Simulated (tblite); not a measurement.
# C6H13AlO: the cost of one run

The runs use tblite 0.8.0 and PySCF 2.14.0, with density-fitted response routines of our own; the level of theory stands in each step. All values are computed, except where a source is named. Atoms count from 0, in the outputs and in this text.

## (1) The molecule as given

21 atoms, charge 0, multiplicity 1; geometry from: force field or distance geometry start.

Bonds of the start (Å): C0–C1 1.51, C1–C2 1.52, C2–C3 1.47, C3–C4 1.33, C4–O5 1.41, O5–Al6 1.88, Al6–C7 2.02, C0–H8 1.11, C0–H9 1.11, C0–H10 1.10, C1–H11 1.10, C1–H12 1.14, C2–H13 1.12, C2–H14 1.11, C3–H15 1.07, C4–H16 1.08, Al6–H17 1.61, C7–H18 1.10, C7–H19 1.10, C7–H20 1.11.

## (2) Geometry optimisation with GFN2-xTB

The job: settings as JSON, then the geometry in Å.

```
{"job": {"kind": "relax", "xc": "GFN2-xTB", "basis": "xTB"}, "charge": 0, "multiplicity": 1}
C     -3.845200     0.362600     0.301700
C     -2.667900    -0.560700     0.075400
C     -1.465900     0.340600    -0.121000
C     -0.287400    -0.509500    -0.349700
C      0.722800    -0.410900     0.509200
O      1.816000    -1.255600     0.236900
Al     3.173900    -0.369800    -0.722400
C      4.759800     0.257500     0.361100
H     -4.065600     0.834200    -0.674400
H     -3.496000     1.142800     1.016300
H     -4.678500    -0.225900     0.708800
H     -2.785200    -1.226800    -0.789000
H     -2.455600    -1.131100     1.040900
H     -1.583600     0.971200    -1.033500
H     -1.404100     1.010200     0.764500
H     -0.303400    -1.196100    -1.170500
H      0.741600     0.272400     1.346200
H      2.695200     0.658000    -1.861900
H      5.643100     0.002400    -0.248000
H      4.657300     1.326700     0.583000
H      4.819700    -0.275200     1.335300
```

Command:

```sh
OMP_NUM_THREADS=1 python probes_run.py task.json out
```

This one command runs all jobs of the session in turn.

Q: Estimate the wall time and peak memory of this first job on 1 thread of Intel Xeon at 2.50GHz, shared host.

About 4 s, with a peak of 0.18 GiB.
